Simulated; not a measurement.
# CHNS (isothiocyanic acid): PBE/def2-TZVP

Aim: the electronic atomisation energy of CHNS (isothiocyanic acid) at PBE/def2-TZVP, from 5 runs. 

The calculation is run with an electronic-structure code.

57 further runs of the same task are left out: 57 set aside as unsound or not needed.

## Step 1: Starting point

CHNS: 4 atoms, total charge 0, spin state singlet. As SMILES, `N=C=S`. The coordinates come from a PBE0-D4/def2-TZVP relaxation.

Bond lengths: N1–C2 1.197 Å, C2–S3 1.563 Å, N1–H4 1.004 Å. Angles: N1–C2–S3 174.4°, C2–N1–H4 132.5°.

## Step 2: A single-point energy at PBE/def2-TZVP

Contents of run.yaml:

```yaml
basis:
  gaussian:
    orbitals: def2-TZVP
crystal:
  periodic: [false, false, false]
  atoms:
    - {symbol: N, position_ang: [-0.250070, 0.634650, -0.475270]}
    - {symbol: C, position_ang: [0.306250, -0.206190, 0.170680]}
    - {symbol: S, position_ang: [1.162880, -1.237190, 0.975330]}
    - {symbol: H, position_ang: [-1.219070, 0.808720, -0.670740]}
magnetization:
  spin_polarized: false
  initial_magnetization: 0
hamiltonian:
  xc: {name: PBE}
accuracy: high
output: {orbitals: {seedname: orbitals}}
```

Started as:

```bash
$ dft run run.yaml --threads 1 --pin off --max-ram 3480MiB --events-out events.jsonl --progress --plain --runs-dir runs
```

The log of the run:

```text
Warning: RAYON_NUM_THREADS=1 ignored (pool sized by the plan → 1); use --threads N
Functional definition: PBE
  name "PBE"
  parameter kappa = 0.804
  parameter beta = 0.06672455060314922
  exchange = pbe_x(kappa = kappa, mu = beta*pi^2/3)
  correlation = pbe_c(beta = beta)
1609 factors; integrals over basis functions are off by at most 3.5e-9 eV
mean field evaluation 1: about -13358.3857 eV, gradient 8.0e1 eV
mean field evaluation 2: about -13273.0332 eV, gradient 1.8e2 eV
mean field evaluation 4: about -13367.1485 eV, gradient 4.9e1 eV
mean field evaluation 8: about -13372.0801 eV, gradient 3.7e-1 eV
mean field evaluation 16: about -13372.0786 eV, gradient 2.0e-5 eV
mean field -13372.07859829 eV, -491.4148245668 hartree, gradient 2.0e-8 eV, S^2 0.000000; 0 other end points of the search recorded, 0 dependent functions left out
reference -13372.07860073 eV, -491.4148246563 hartree; 15, 15 occupied and 90, 90 virtual orbitals, 1609 factors
Total energy: -13372.07860073 eV, -491.4148246563 hartree
```

Run time: 4.5 s. Hardware: 1 thread of Arm Neoverse V1, shared host; peak memory 0.2 GiB.

## Step 3: The C atom at the same level

Contents of run.yaml:

```yaml
crystal:
  periodic: [false, false, false]
  atoms:
    - {symbol: C, position_ang: [0.000000, 0.000000, 0.000000]}
basis:
  gaussian:
    orbitals: def2-TZVP
accuracy: high
magnetization:
  spin_polarized: true
  initial_magnetization: 2
hamiltonian:
  xc: pbe
```

Started as:

```bash
$ dft run run.yaml --threads 1 --pin off --max-ram 3480MiB --events-out events.jsonl --progress --plain --runs-dir runs
```

The log of the run, shortened:

```text
Warning: RAYON_NUM_THREADS=1 ignored (pool sized by the plan → 1); use --threads N
[... 6 set-up lines as earlier in the session ...]
312 factors; integrals over basis functions are off by at most 3.1e-9 eV
mean field evaluation 1: about -1028.2183 eV, gradient 6.5e0 eV
mean field evaluation 2: about -1028.3494 eV, gradient 4.6e0 eV
mean field evaluation 4: about -1028.4805 eV, gradient 3.2e-1 eV
mean field evaluation 8: about -1028.4807 eV, gradient 1.3e-3 eV
mean field evaluation 16: about -1028.3553 eV, gradient 4.7e0 eV
mean field evaluation 32: about -1028.4812 eV, gradient 8.0e-2 eV
mean field -1028.48073320 eV, -37.7959698160 hartree, gradient 1.1e-8 eV, S^2 2.002882; 2 other end points of the search recorded, 0 dependent functions left out
reference -1028.48073537 eV, -37.7959698956 hartree; 4, 2 occupied and 27, 29 virtual orbitals, 312 factors
Total energy: -1028.48073537 eV, -37.7959698956 hartree
```

It took 0.82 s on 1 thread of Arm Neoverse V1, shared host.

## Step 4: The H atom

Contents of input.yaml:

```yaml
crystal:
  periodic: [false, false, false]
  atoms:
    - {symbol: H, position_ang: [0.000000, 0.000000, 0.000000]}
basis:
  gaussian: {orbitals: def2-TZVP}
accuracy: high
magnetization: {spin_polarized: true, initial_magnetization: 1}
hamiltonian: {xc: {name: PBE}}
```

Run the same way, it converges to -0.49962 Eh (log not shown).

## Step 5: The N atom at the same level

Contents of input.yaml:

```yaml
crystal:
  periodic: [false, false, false]
  atoms:
    - {symbol: N, position_ang: [0.000000, 0.000000, 0.000000]}
basis:
  gaussian: {orbitals: def2-TZVP}
magnetization: {spin_polarized: true, initial_magnetization: 3}
hamiltonian: {xc: pbe}
accuracy: high
```

Run the same way, it converges to -54.53214 Eh (log not shown).

## Step 6: The S atom at the same level

Contents of in.yaml:

```yaml
crystal:
  periodic: [false, false, false]
  atoms:
    - {symbol: S, position_ang: [0.000000, 0.000000, 0.000000]}
basis:
  gaussian:
    orbitals: def2-TZVP
magnetization:
  spin_polarized: true
  initial_magnetization: 2
hamiltonian:
  xc: pbe
accuracy: high
```

Run the same way, it converges to -397.93833 Eh (log not shown).

## Step 7: What came out

Level: PBE/def2-TZVP.

```
                     quantity          value
       molecule: total energy  -491.41482 Eh
        molecule: HOMO energy       -6.41 eV
        molecule: LUMO energy       -1.98 eV
      molecule: HOMO–LUMO gap        4.42 eV
         C atom: total energy   -37.79597 Eh
                 C atom: ⟨S²⟩          2.003
         H atom: total energy    -0.49962 Eh
                 H atom: ⟨S²⟩          0.750
         N atom: total energy   -54.53214 Eh
                 N atom: ⟨S²⟩          3.752
         S atom: total energy  -397.93833 Eh
                 S atom: ⟨S²⟩          2.004
electronic atomisation energy      17.654 eV
```

What this shows: Taking the molecule apart into free atoms costs 17.65 eV (1703 kJ/mol), before zero-point energy and without spin-orbit coupling.
